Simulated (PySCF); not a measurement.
# One shape, several levels: AlNH5Br (SMILES [NH3+][AlH2-][Br])

We compute a comparison of 6 runs (HF/STO-3G, HF/3-21G, B3LYP/6-31G*, TPSS/6-31G*, BP86/6-31G**, TPSS/def2-SVP) of AlNH5Br. 

Program for the calculation: PySCF 2.14.0.

### 1 The structure to begin with

AlNH5Br has 8 atoms, charge 0, and is taken as a singlet. SMILES: `[NH3+][AlH2-][Br]`. The shape comes from GFN2-xTB, which is rough for such elements, and wasn't checked as a minimum.

Bond lengths: N1–Al2 2.082 Å, Al2–Br3 2.265 Å, N1–H4 1.021 Å, N1–H5 1.018 Å, N1–H6 1.021 Å, Al2–H7 1.548 Å, Al2–H8 1.548 Å. Some angles: N1–Al2–Br3 99.7°, N1–Al2–H7 98.8°, N1–Al2–H8 99.0°, Br3–Al2–H7 116.6°, Br3–Al2–H8 116.6°, Al2–N1–H4 112.1°, Al2–N1–H5 109.8°, Al2–N1–H6 111.6°, H7–Al2–H8 119.3°, H4–N1–H5 107.8°.

### 2 Energy and forces at HF/STO-3G (run 1)

The input, geometry.xyz:

```xyz
8
AlBrH5N
N     -0.700610     0.673080    -0.293600
Al     0.618610    -0.840980     0.256910
Br     2.337270     0.413230     1.033850
H     -0.962690     1.261590     0.498400
H     -1.552100     0.266110    -0.674760
H     -0.297610     1.280450    -1.008610
H      0.813230    -1.501230    -1.129410
H     -0.256110    -1.552260     1.317210
```

The input, run.py:

```python
from pyscf import gto, scf

mol = gto.M(
    atom='geometry.xyz',
    verbose=3,
    basis='sto-3g',
    max_memory=1860,
    charge=0,
)

mf = scf.RHF(mol)
mf.conv_tol = 1e-10
mf.kernel()
if not mf.converged:
    mf = mf.newton().run(mf.mo_coeff, mf.mo_occ)

e_final = mf.e_tot
print('Final energy', e_final)
grad = mf.nuc_grad_method().kernel()
mf.analyze()
```

Started as:

```console
$ OMP_NUM_THREADS=1 python run.py
```

Standard output:

```text
converged SCF energy = -2840.4280791895
[... 11 lines left out ...]
MO #2   energy= -63.0533865550554  occ= 2
[... 6 lines left out ...]
MO #9   energy= -6.76013821819211  occ= 2
[... 6 lines left out ...]
MO #16  energy= -2.11442008265433  occ= 2
[... 6 lines left out ...]
MO #23  energy= -0.695595831941746 occ= 2
[... 6 lines left out ...]
MO #30  energy= -0.244321973876459 occ= 2
[... 6 lines left out ...]
MO #37  energy= 0.721432880822093  occ= 0
[... 9 lines left out ...]
Dipole moment(X, Y, Z, Debye): -5.69184,  2.25803, -2.45871
```

It took 1.8 s on 1 thread of Intel Xeon Platinum 8488C (Sapphire Rapids), shared host; peak memory 0.12 GiB.

### 3 Energy and gradient at HF/3-21G (run 2)

geometry.xyz is that of step 2.

The input, input.py:

```python
# [NH3+][AlH2-][Br]
import pyscf.grad
from pyscf import gto

mol = gto.M(
    atom='geometry.xyz',
    basis='3-21g',
    verbose=3,
    max_memory=1860,
)

mf = mol.RHF()
mf.conv_tol = 1e-10
mf.kernel()
if not mf.converged:
    mf = mf.newton().run(mf.mo_coeff, mf.mo_occ)

e_tot = mf.e_tot
print('E(%s) = %.9f' % ('HF', e_tot))
grad = mf.Gradients().kernel()
dip = mf.dip_moment()
pop, q = mf.mulliken_pop()
```

Started as:

```console
$ OMP_NUM_THREADS=1 python input.py
```

Standard output:

```text
converged SCF energy = -2857.77900502987
[... 9 lines left out ...]
Dipole moment(X, Y, Z, Debye): -5.74722,  2.87673, -2.47188
[... 63 lines left out ...]
charge of    7H =     -0.30005
```

It took 1.8 s on 1 thread of Intel Xeon Platinum 8488C (Sapphire Rapids), shared host; peak memory 0.12 GiB.

Runs 3 to 4 aren't shown in full; the table further down has their settings and results.

### 4 Energy and gradient at BP86/6-31G(d,p) (spherical functions) (run 5)

The input, input.py:

```python
# [NH3+][AlH2-][Br]
from pyscf import gto, dft

mol = gto.M(
    atom='''
N       -0.700610       0.673080      -0.293600
Al       0.618610      -0.840980       0.256910
Br       2.337270       0.413230       1.033850
H       -0.962690       1.261590       0.498400
H       -1.552100       0.266110      -0.674760
H       -0.297610       1.280450      -1.008610
H        0.813230      -1.501230      -1.129410
H       -0.256110      -1.552260       1.317210
''',
    spin=0,
    max_memory=1860,
    basis='6-31g**',
    verbose=3,
    charge=0,
)

mf = dft.RKS(mol, xc='bp86')
mf.grids.level = 5
mf.conv_tol = 1e-10
mf.kernel()
if not mf.converged:
    mf = mf.newton().run(mf.mo_coeff, mf.mo_occ)

e_tot = mf.e_tot
print(f'total energy: {e_tot:.8f} hartree')
grad = mf.nuc_grad_method().kernel()
mf.analyze()
```

Started as:

```console
$ OMP_NUM_THREADS=1 python input.py
```

Standard output:

```text
converged SCF energy = -2874.40808574069
[... 23 lines left out ...]
MO #14  energy= -2.52185077281922  occ= 2
[... 14 lines left out ...]
MO #29  energy= -0.241458296299983 occ= 2
[... 14 lines left out ...]
MO #44  energy= 0.347828091218457  occ= 0
[... 14 lines left out ...]
MO #59  energy= 0.766520909179264  occ= 0
[... 14 lines left out ...]
MO #74  energy= 2.1708806588157    occ= 0
[... 14 lines left out ...]
MO #89  energy= 4.82070263962359   occ= 0
[... 9 lines left out ...]
Dipole moment(X, Y, Z, Debye): -4.98685,  2.95258, -2.13607
```

Run time: 28 s. Hardware: 1 thread of Intel Xeon Platinum 8488C (Sapphire Rapids), shared host; peak memory 0.87 GiB.

### 5 Energy and forces at TPSS/def2-SVP (run 6)

The input, mol.xyz:

```xyz
8

N     -0.700610     0.673080    -0.293600
Al     0.618610    -0.840980     0.256910
Br     2.337270     0.413230     1.033850
H     -0.962690     1.261590     0.498400
H     -1.552100     0.266110    -0.674760
H     -0.297610     1.280450    -1.008610
H      0.813230    -1.501230    -1.129410
H     -0.256110    -1.552260     1.317210
```

The input, calc.py:

```python
import pyscf.grad
from pyscf import gto, dft

molecule = gto.M(
    atom='mol.xyz',
    basis='def2-svp',
    verbose=4,
    max_memory=1860,
    charge=0,
    spin=0,
)

calc0 = dft.RKS(molecule)
calc0.xc = 'tpss'
calc0.conv_tol = 1e-10
calc0.grids.level = 5
calc0.kernel()
if not calc0.converged:
    calc0 = calc0.newton().run(calc0.mo_coeff, calc0.mo_occ)

e_final = calc0.e_tot
print(f'total energy: {e_final:.8f} hartree')
grad = calc0.Gradients().kernel()
calc0.analyze()
```

Started as:

```console
$ OMP_NUM_THREADS=1 python calc.py
```

Standard output:

```text
PySCF version 2.14.0

[... 103 lines left out ...]
MO #4   energy= -55.7197989692402  occ= 2
[... 16 lines left out ...]
MO #21  energy= -0.882628915911384 occ= 2
[... 16 lines left out ...]
MO #38  energy= 0.140843048779135  occ= 0
[... 16 lines left out ...]
MO #55  energy= 0.712126854295786  occ= 0
[... 16 lines left out ...]
MO #72  energy= 1.80238183062565   occ= 0
[... 16 lines left out ...]
MO #89  energy= 3.64285455246195   occ= 0
[... 100 lines left out ...]
Dipole moment(X, Y, Z, Debye): -4.71139,  3.12997, -2.01116
```

Run time: 32 s. Hardware: 1 thread of Intel Xeon Platinum 8488C (Sapphire Rapids), shared host; peak memory 0.92 GiB.

### 6 The series

```csv
run,level,integration grid,energy (Eh),dipole moment (D),HOMO energy (eV),LUMO energy (eV),wall time
1,HF/STO-3G,–,-2840.428079,6.60,-6.65,12.33,1.8 s
2,HF/3-21G,–,-2857.779005,6.89,-9.88,3.42,1.8 s
3,B3LYP/6-31G* (spherical functions),5,-2874.158468,6.21,-7.02,-0.18,23 s
4,TPSS/6-31G* (spherical functions),5,-2874.046995,6.21,-6.20,-0.50,31 s
5,BP86/6-31G** (spherical functions),5,-2874.408086,6.18,-6.11,-0.70,28 s
6,TPSS/def2-SVP,5,-2873.949343,6.00,-6.16,-0.53,32 s
```

### 7 Summary of results

| quantity | value |
| --- | --- |
| run 6: total energy | -2873.94934 Eh |
| run 6: dipole moment | 6.00 D |
| run 6: HOMO energy | -6.16 eV |
| run 6: LUMO energy | -0.53 eV |
| run 6: HOMO–LUMO gap | 5.64 eV |
| run 6: largest force on an atom | 0.751 eV/Å |

**Reading.** The dipole moment (its size) runs from 6.00 D (TPSS/def2-SVP) to 6.89 D (HF/3-21G). The two ends differ in method and basis. The HOMO–LUMO gap runs from 5.41 eV (BP86/6-31G**) to 18.98 eV (HF/STO-3G). Totals of different functionals can't be ranked against each other. In run 1 the basis is minimal, so the values are rough. All runs together took 2 min, the longest 32 s.
